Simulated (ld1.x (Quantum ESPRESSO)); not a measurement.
# Cerium: generating and testing a PAW potential

Do these settings give a usable potential? It is generated, then checked for transferability, scattering, ghosts and hardness.

Program: ld1.x (Quantum ESPRESSO) 7.5. Reference atom: LDA (PW92), scalar-relativistic, spherical and spin-unpolarised. All values are calculated.

### Step 1. Settings

The settings as typed:

```
element                 : cerium (Ce, Z = 58)
type                    : PAW
frozen core             : [Kr] 4d10
valence charge          : 12
reference configuration : 4f1 5s2 5p6 5d1 6s1 6p1
partial waves           : 5s (bound): rcut 1.95, rcutus 2.20 bohr; 6s (bound): rcut 1.95, rcutus 2.20 bohr; 5p (bound): rcut 3.25, rcutus 3.55 bohr; 6p (bound): rcut 3.25, rcutus 3.55 bohr; 5d (bound): rcut 2.00, rcutus 2.30 bohr; 5d channel at 0.45 Ry: rcut 2.00, rcutus 2.30 bohr; 4f (bound): rcut 1.20, rcutus 1.35 bohr; 4f channel at -0.1 Ry: rcut 1.20, rcutus 1.35 bohr
local potential         : all-electron potential smoothed inside 2.20 bohr (lloc = -1)
core correction         : Bessel-smoothed model core inside 1.30 bohr
augmentation charge     : BESSEL, radius 1.05 bohr
```

The outer shells as boxes (Hund's rule for the drawing; the calculation is spin-unpolarised):

```
[Kr] core
4d [↑↓][↑↓][↑↓][↑↓][↑↓]
4f [↑ ][  ][  ][  ][  ][  ][  ]
5s [↑↓]
5p [↑↓][↑↓][↑↓]
5d [↑ ][  ][  ][  ][  ]
6s [↑ ]
6p [↑ ][  ][  ]
```

An earlier all-electron run gives the scale for the radii.

All-electron outer shells of the reference configuration (LDA (PW92), scalar-relativistic, ld1.x):

```tsv
shell	level (eV)	outermost node (bohr)	outermost maximum (bohr)
4p	-211.78	0.33	0.62
4d	-111.59	0.31	0.66
5s	-41.87	0.75	1.37
5p	-24.42	0.81	1.53
4f	-6.75	–	0.71
6s	-4.53	1.81	3.63
5d	-4.10	0.92	2.15
6p	-1.93	2.14	4.78
```

### Step 2. Generating the potential

Ce.in reads:

```
 &input
   title='Ce', zed=58., rel=1, dft='PW', iswitch=3,
   config='[Xe] 4f1 5d1 6s1 6p1',
   nld=4, rlderiv=3.85, eminld=-5.0, emaxld=5.0, deld=0.02
 /
 &inputp
   pseudotype=3, lpaw=.true., tm=.true., lloc=-1, rcloc=2.20,
   nlcc=.true., new_core_ps=.true., rcore=1.30,
   which_augfun='BESSEL', rmatch_augfun=1.05,
   file_pseudopw='Ce.UPF', file_wfcaegen='ae.wfc', file_wfcncgen='nc.wfc', file_beta='beta', file_chi='chi', file_wfcusgen='us.wfc'
 /
8
5S  1  0   2.00   0.00  1.95  2.20  0.0
6S  2  0   1.00   0.00  1.95  2.20  0.0
5P  2  1   6.00   0.00  3.25  3.55  0.0
6P  3  1   1.00   0.00  3.25  3.55  0.0
5D  3  2   1.00   0.00  2.00  2.30  0.0
5D  3  2   0.00   0.45  2.00  2.30  0.0
4F  4  3   1.00   0.00  1.20  1.35  0.0
4F  4  3   0.00  -0.10  1.20  1.35  0.0
 &test
   configts(1)='4f1 5s2 5p6 5d1 6s1 6p1'
 /
```

Started as:

```sh
$ ld1.x < Ce.in > Ce.out
```

The output, Ce.out (without the banner and most projector matrices):

```text
     Program LD1 v.7.5
     --------------------------- All-electron run ----------------------------

     Ce
     scalar relativistic calculation

     atomic number is 58.00
     dft =PW   lsd =0 sic =0 latt =0  beta=0.20 tr2=1.0E-14
     Exchange-correlation= PW
                           (   1   4   0   0   0   0   0)
     mesh =1255 r(mesh) = 100.94310 a.u. xmin = -7.00 dx = 0.01250
     1 Ry =  13.60569312 eV, c = 137.03599908

     n l     nl                  e(Ry)          e(Ha)          e(eV)
     1 0     1S 1( 2.00)     -2956.9264     -1478.4632    -40231.0331
     2 0     2S 1( 2.00)      -473.5974      -236.7987     -6443.6211
     2 1     2P 1( 6.00)      -424.3731      -212.1865     -5773.8899
     3 0     3S 1( 2.00)      -102.0133       -51.0066     -1387.9610
     3 1     3P 1( 6.00)       -86.3569       -43.1785     -1174.9458
     4 0     4S 1( 2.00)       -20.6805       -10.3402      -281.3721
     4 1     4P 1( 6.00)       -15.5653        -7.7826      -211.7766
     3 2     3D 1(10.00)       -64.0586       -32.0293      -871.5611
     5 0     5S 1( 2.00)        -3.0773        -1.5386       -41.8685
     5 1     5P 1( 6.00)        -1.7951        -0.8975       -24.4231
     4 2     4D 1(10.00)        -8.2015        -4.1007      -111.5869
     4 3     4F 1( 1.00)        -0.4962        -0.2481        -6.7510
     5 2     5D 1( 1.00)        -0.3011        -0.1505        -4.0961
     6 0     6S 1( 1.00)        -0.3332        -0.1666        -4.5335
     6 1     6P 1( 1.00)        -0.1422        -0.0711        -1.9352

     final scf error:  9.3E-15 reached in  26 iterations

     Etot =  -17707.586611 Ry,   -8853.793305 Ha, -240923.989376 eV

     Ekin =   18764.577669 Ry,    9382.288835 Ha,  255305.085348 eV
     Encl =  -42901.970386 Ry,  -21450.985193 Ha, -583711.043447 eV
     Eh   =    6834.910551 Ry,    3417.455275 Ha,   92993.695477 eV
     Exc  =    -405.104444 Ry,    -202.552222 Ha,   -5511.726753 eV

     normalization and overlap integrals

     s(1S/1S) =  1.000000  <r> =   0.0246  <r2> =    0.0008  r(max) =   0.0158
     s(2S/2S) =  1.000000  <r> =   0.1053  <r2> =    0.0131  r(max) =   0.0887
     s(2P/2P) =  1.000000  <r> =   0.0924  <r2> =    0.0104  r(max) =   0.0717
     s(3S/3S) =  1.000000  <r> =   0.2790  <r2> =    0.0889  r(max) =   0.2534
     s(3P/3P) =  1.000000  <r> =   0.2770  <r2> =    0.0889  r(max) =   0.2502
     s(4S/4S) =  1.000000  <r> =   0.6377  <r2> =    0.4589  r(max) =   0.5928
     s(4P/4P) =  1.000000  <r> =   0.6752  <r2> =    0.5185  r(max) =   0.6154
     s(3D/3D) =  1.000000  <r> =   0.2537  <r2> =    0.0759  r(max) =   0.2049
     s(5S/5S) =  1.000000  <r> =   1.5140  <r2> =    2.5762  r(max) =   1.3697
     s(5P/5P) =  1.000000  <r> =   1.7565  <r2> =    3.4982  r(max) =   1.5327
     s(4D/4D) =  1.000000  <r> =   0.7448  <r2> =    0.6434  r(max) =   0.6551
     s(4F/4F) =  1.000000  <r> =   1.0979  <r2> =    1.5971  r(max) =   0.7061
     s(5D/5D) =  1.000000  <r> =   2.8531  <r2> =    9.7499  r(max) =   2.1480
     s(6S/6S) =  1.000000  <r> =   4.2159  <r2> =   20.1109  r(max) =   3.6312
     s(6P/6P) =  1.000000  <r> =   5.6629  <r2> =   36.5461  r(max) =   4.7806

     ------------------------ End of All-electron run ------------------------

     --------------------- Generating PAW atomic setup --------------------

      Generating local potential from pseudized AE potential:
      Matching radius rcloc =   2.2000

      Local pseudo, rcloc= 2.202 Estimated cut-off energy=     5.11 Ry

      Computing core charge for nlcc:

       r > 1.30 : true rho core
      Core charge pseudized with two Bessel functions
      Integrated core pseudo-charge :  13.41
      Wfc-us  5S rcutus= 2.202  Estimated cut-off energy=    11.11 Ry
      Wfc-us  6S rcutus= 2.202  Estimated cut-off energy=    21.68 Ry
      Wfc-us  5P rcutus= 3.542  Estimated cut-off energy=     7.14 Ry
      Wfc-us  6P rcutus= 3.542  Estimated cut-off energy=    13.38 Ry
      Wfc-us  5D rcutus= 2.315  Estimated cut-off energy=    20.85 Ry
      Wfc-us  5D rcutus= 2.315  Estimated cut-off energy=    22.61 Ry
      Wfc-us  4F rcutus= 1.336  Estimated cut-off energy=    88.07 Ry
      Wfc-us  4F rcutus= 1.336  Estimated cut-off energy=    90.66 Ry

     Required augmentation: BESSEL   radius:    1.050000
     Suggested rho cutoff for augmentation: 139.31 Ry

     Estimated PAW energy = -468.183241 Ryd

     The PAW screened D coefficients
     6.94614     2.62839     0.00000     0.00000     0.00000     0.00000
     0.00000     0.00000
     2.62839     0.99490     0.00000     0.00000     0.00000     0.00000
     0.00000     0.00000
     0.00000     0.00000    -0.93377     1.01951     0.00000     0.00000
     0.00000     0.00000
     0.00000     0.00000     1.01951     1.40515     0.00000     0.00000
     0.00000     0.00000
     0.00000     0.00000     0.00000     0.00000     0.21152     0.18524
     0.00000     0.00000
     0.00000     0.00000     0.00000     0.00000     0.18524     0.16582
     0.00000     0.00000
     0.00000     0.00000     0.00000     0.00000     0.00000     0.00000
    -4.39626    -2.51189
     0.00000     0.00000     0.00000     0.00000     0.00000     0.00000
    -2.51189    -1.43521

     The PAW descreened D coefficients (US)
    -1.67628    -0.79401     0.00000     0.00000     0.00000     0.00000
     0.00000     0.00000
    -0.79401    -0.39221     0.00000     0.00000     0.00000     0.00000
     0.00000     0.00000
     0.00000     0.00000     7.61969    -2.77962     0.00000     0.00000
     0.00000     0.00000
     0.00000     0.00000    -2.77962    -6.13668     0.00000     0.00000
     0.00000     0.00000
     0.00000     0.00000     0.00000     0.00000    -0.01679     0.00427
     0.00000     0.00000
     0.00000     0.00000     0.00000     0.00000     0.00427     0.02662
     0.00000     0.00000
     0.00000     0.00000     0.00000     0.00000     0.00000     0.00000
     1.53133     1.05344
     0.00000     0.00000     0.00000     0.00000     0.00000     0.00000
     1.05344     0.72152

     ------------------- End of pseudopotential generation -------------------

     [... the all-electron block is printed once more ...]


     Computing logarithmic derivative in   3.84136
     Computing logarithmic derivative in   3.84136
     Computing the partial wave expansion
     R is outside the sphere for l=    0 j= 0.00
     R is outside the sphere for l=    0 j= 0.00
     R is outside the sphere for l=    1 j= 0.00
     R is outside the sphere for l=    1 j= 0.00
     R is outside the sphere for l=    2 j= 0.00
     R is outside the sphere for l=    2 j= 0.00
     R is outside the sphere for l=    3 j= 0.00
     R is outside the sphere for l=    3 j= 0.00

     ---------------------- Testing the pseudopotential ----------------------

     Ce
     scalar relativistic calculation

     atomic number is 58.00   valence charge is 12.00
     dft = SLA  PW   NOGX NOGC   lsd =0 sic =0 latt =0  beta=0.20 tr2=1.0E-14
     mesh =1255 r(mesh) = 100.94310 xmin = -7.00 dx = 0.01250

     n l     nl             e AE (Ry)        e PS (Ry)    De AE-PS (Ry)
     4 3     4F   1( 1.00)       -0.49619       -0.49615       -0.00004
     1 0     5S   1( 2.00)       -3.07728       -3.07726       -0.00002
     2 1     5P   1( 6.00)       -1.79507       -1.79504       -0.00003
     3 2     5D   1( 1.00)       -0.30106       -0.30104       -0.00001
     2 0     6S   1( 1.00)       -0.33321       -0.33320       -0.00001
     3 1     6P   1( 1.00)       -0.14224       -0.14224        0.00000

     eps = 5.9E-15  iter = 11

     Etot =  -17707.586611 Ry,   -8853.793305 Ha, -240923.989376 eV
     Etotps =  -468.183237 Ry,    -234.091618 Ha,   -6369.957446 eV

     Ekin =     140.088322 Ry,      70.044161 Ha,    1905.998717 eV
     Encl =    -265.320543 Ry,    -132.660272 Ha,   -3609.869888 eV
     Ehrt =      62.153533 Ry,      31.076767 Ha,     845.641899 eV
     Ecxc =    -405.104549 Ry,    -202.552274 Ha,   -5511.728173 eV
     (Ecc =     -29.010264 Ry,     -14.505132 Ha,    -394.704754 eV)

     ---------------------- End of pseudopotential test ----------------------
```

Run time: 2.1 s. Hardware: 1 thread of Neoverse-N1, shared host. This counts the later configuration tests of the new file too.

Partial waves on a coarse radial grid (AE all-electron, PS pseudo):

```csv
r (bohr),6p AE,6p PS
0.178,0.0790,0.0322
0.355,-0.0397,0.1228
0.533,-0.1240,0.2573
0.710,-0.0521,0.4117
0.888,0.0649,0.5620
1.065,0.1561,0.6822
1.243,0.2022,0.7543
1.420,0.2060,0.7668
1.598,0.1782,0.7183
1.775,0.1298,0.6173
1.953,0.0694,0.4775
2.130,0.0043,0.3188
2.308,-0.0615,0.1581
2.485,-0.1242,0.0125
2.662,-0.1825,-0.1091
2.840,-0.2357,-0.2037
3.018,-0.2829,-0.2729
3.195,-0.3238,-0.3221
3.373,-0.3592,-0.3591
3.550,-0.3887,-0.3887
3.728,-0.4131,-0.4131
3.905,-0.4325,-0.4325
4.083,-0.4476,-0.4476
4.260,-0.4586,-0.4586
4.438,-0.4659,-0.4659
4.615,-0.4699,-0.4699
```

### Step 3. Testing the new file in other configurations

Ce.test.in reads:

```
 &input
   title='Ce', zed=58., rel=1, dft='PW', iswitch=2,
   config='[Xe] 4f1 5d1 6s1 6p1'
 /
 &test
   file_pseudo='Ce.UPF', nconf=10,
   configts(1)='4f1 5s2 5p6 5d1 6s1 6p1',
   configts(2)='4f1 5s2 5p6 5d1 6s2 6p0',
   configts(3)='4f1 5s2 5p6 5d1 6s1 6p0',
   configts(4)='4f1 5s2 5p6 5d1 6s0 6p0',
   configts(5)='4f1 5s2 5p6 5d1 6s0 6p1',
   configts(6)='4f1 5s1 5p6 5d1 6s2 6p0',
   configts(7)='4f2 5s2 5p6 5d0 6s1 6p0',
   configts(8)='4f1 5s2 5p6 5d2 6s0 6p0',
   configts(9)='4f1 5s2 5p6 5d1 6s1 6p1', lsdts(9)=1,
   configts(10)='4f1 5s2 5p6 5d1 6s2 6p0', lsdts(10)=1
 /
```

Started as:

```sh
$ ld1.x < Ce.test.in > Ce.test.out
```

Ce.test.out, the pseudopotential blocks:

```text
     ---------------------- Testing the pseudopotential ----------------------

     Ce
     scalar relativistic calculation

     atomic number is 58.00   valence charge is 12.00
     dft =SLA  PW   NOGX NOGC   lsd =0 sic =0 latt =0  beta=0.20 tr2=1.0E-14
     mesh =1255 r(mesh) = 100.94310 xmin = -7.00 dx = 0.01250

     n l     nl             e AE (Ry)        e PS (Ry)    De AE-PS (Ry)
     4 3     4F   1( 1.00)       -0.49619       -0.49615       -0.00004
     1 0     5S   1( 2.00)       -3.07728       -3.07726       -0.00002
     2 1     5P   1( 6.00)       -1.79507       -1.79504       -0.00003
     3 2     5D   1( 1.00)       -0.30106       -0.30104       -0.00001
     2 0     6S   1( 1.00)       -0.33321       -0.33320       -0.00001
     3 1     6P   1( 1.00)       -0.14224       -0.14224        0.00000

     eps = 6.3E-15  iter = 11

     Etot =  -17707.586608 Ry,   -8853.793304 Ha, -240923.989341 eV
     Etotps =  -468.183237 Ry,    -234.091618 Ha,   -6369.957446 eV

     Ekin =     140.088322 Ry,      70.044161 Ha,    1905.998716 eV
     Encl =    -265.320543 Ry,    -132.660271 Ha,   -3609.869887 eV
     Ehrt =      62.153533 Ry,      31.076767 Ha,     845.641898 eV
     Ecxc =    -405.104549 Ry,    -202.552274 Ha,   -5511.728173 eV
     (Ecc =     -29.010264 Ry,     -14.505132 Ha,    -394.704754 eV)

     ---------------------- End of pseudopotential test ----------------------
```

9 tests gave no usable energy difference (4f1 5s2 5p6 5d1 6s2 6p0; 4f1 5s2 5p6 5d1 6s1 6p0; 4f1 5s2 5p6 5d1 6s0 6p0; 4f1 5s2 5p6 5d1 6s0 6p1; others); the test run stopped with "negative rho".

### Step 4. Does it scatter like the atom?

Taken from the files of the generation run. The phase is arctan(r·u′/u) with u = r·R, unwrapped, with energies in Ry. A pole is an energy at which the radial function vanishes at the test radius. The pseudo phase is shifted by a multiple of π to meet the all-electron one at the reference energy. Levels narrower than the energy grid can be missing from the poles. Left out: p, where the overlap operator is not positive , so their phases aren't trusted. The last column is the largest difference on the grid between −1 and +1 Ry.

| channel | radius (bohr) | reference (Ry) | poles AE | poles PS | window around the reference with phases within 0.05 rad (Ry) | largest difference near zero (rad) |
| --- | --- | --- | --- | --- | --- | --- |
| s | 3.84 | -0.33 | -3.06, 0.78 | -3.06, 0.76, 3.19 | below 1.8 | 0.005 |
| d | 3.84 | -0.30 | -0.02, 3.03 | -0.02, 3.02 | below 4.7 | 0.000 |
| f | 3.84 | -0.50 | -0.48, 1.83 | -0.48, 1.83 | below 3.2 | 0.000 |

Phases (rad) along the scan:

```csv
E (Ry),s AE,s PS,d AE,d PS
-5.00,1.445,1.445,1.452,1.452
-4.48,1.437,1.437,1.445,1.445
-3.96,1.426,1.425,1.436,1.436
-3.44,1.409,1.409,1.426,1.426
-2.92,-1.729,-1.729,1.412,1.412
-2.40,-1.764,-1.764,1.393,1.393
-1.88,-1.804,-1.804,1.366,1.366
-1.36,-1.876,-1.876,1.317,1.317
-0.84,-2.076,-2.077,1.188,1.188
-0.32,-3.442,-3.442,-0.867,-0.867
0.20,-4.518,-4.519,-1.696,-1.696
0.72,-4.701,-4.704,-1.932,-1.932
1.24,-4.794,-4.804,-2.945,-2.946
1.76,-4.892,-4.937,-4.367,-4.369
2.28,-5.102,-5.812,-4.595,-4.596
2.80,-6.396,-7.697,-4.684,-4.685
3.32,-7.530,-7.894,-4.744,-4.745
3.84,-7.712,-8.113,-4.802,-4.806
4.36,-7.785,-10.076,-4.888,-4.902
4.88,-7.829,-10.788,-5.134,-5.231
```

### Step 5. Cutoff and ghost test in a Bessel basis

This step uses the generator's waves and projectors in a separate script. Basis: spherical Bessel functions vanishing at 20 bohr, q² up to the cutoff; potential fixed at the reference.

No cutoffs are read. The overlap operator is not positive in p (lowest eigenvalue -0.476), so the test is not defined there. The ghost test is not conclusive.

### Step 6. Results

| quantity | value |
| --- | --- |
| cutoffs | not determined |
| bound ghosts | not determined |
| configuration tests | no usable energy difference |
| largest phase difference near zero energy, channels read | 0.005 rad |
| lowest eigenvalue of the overlap (Bessel basis) | -0.476 (p) |

In words: The overlap operator is not positive definite in p, so a plane-wave run would break down once the basis is large enough. The test run broke off, so later configurations gave nothing; no test gave an energy difference. No cutoffs are read. Ghosts could not be judged. Near zero energy the phases of the channels with partial waves that could be evaluated agree within 0.005 rad. These are tests on the free atom; a crystal test is still owed.
